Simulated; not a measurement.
# AgRh: the cost of one run

Program: an electronic-structure code. Level of theory: DFT PBE, scalar-relativistic, plane waves, PAW. These are calculated values, not measurements.

1 further run of the same task is left out (set aside as unsound or not needed).

## 1. The structure to begin with

Symmetry: P-6m2, No. 187, hexagonal system. Conventional cell: a = 2.664 Å, b = 2.664 Å, c = 4.360 Å, α = 90.00°, β = 90.00°, γ = 120.00°. Around Li (site symmetry -6m2) lie 6 Li at 2.66 Å and 6 Rh at 2.67 Å. Rh (site symmetry -6m2) has 6 Rh at 2.66 Å and 6 Li at 2.67 Å as nearest neighbours.

Structure file:

```cif
data_structure
_symmetry_space_group_name_H-M 'P-6m2'
_symmetry_Int_Tables_number 187
_cell_length_a 2.6636
_cell_length_b 2.6636
_cell_length_c 4.3599
_cell_angle_alpha 90.000
_cell_angle_beta 90.000
_cell_angle_gamma 120.000
_cell_volume 26.79
loop_
_atom_site_label
_atom_site_type_symbol
_atom_site_symmetry_multiplicity
_atom_site_Wyckoff_symbol
_atom_site_fract_x
_atom_site_fract_y
_atom_site_fract_z
_atom_site_occupancy
Li1 Li 1 b 0.00000 0.00000 0.50000 1
Rh1 Rh 1 e 0.66667 0.33333 0.00000 1
```

It goes back to an entry of the Materials Project, which need not be the stable form.

This cell was relaxed beforehand with the same method: volume 13.39 Å³/atom, gap on the mesh none (metal).

## 2. Li → Ag: the starting cell

AgRh starts from the relaxed positions of LiRh, with all lengths scaled by 1.042, a guess from tabulated radii.

## 3. A first look at the start (AgRh)

The input, input.yaml:

```yaml
crystal:
  lattice:
    - [2.7761675226, 0.0, 0.0]
    - [-1.3880837613, 2.4042315997, 0.0]
    - [0.0, 0.0, 4.5442202461]
  atoms:
    - { symbol: Ag, position: [0.0, 0.0, 0.5] }
    - { symbol: Rh, position: [0.6666666667, 0.3333333333, 0.0] }
basis:
  ecutwfc: 420
kpoints:
  mp_grid: { grid: [9, 9, 4] }
hamiltonian:
  xc: pbe
scf:
  occupations: { method: gaussian, width: 0.1 }
output:
  forces: true
  stress: true
  eigenvalues: true
```

What time and memory should one allow on 1 thread of an Arm CPU, shared host?

About 1.9 s, with a peak of 0.3 GiB.
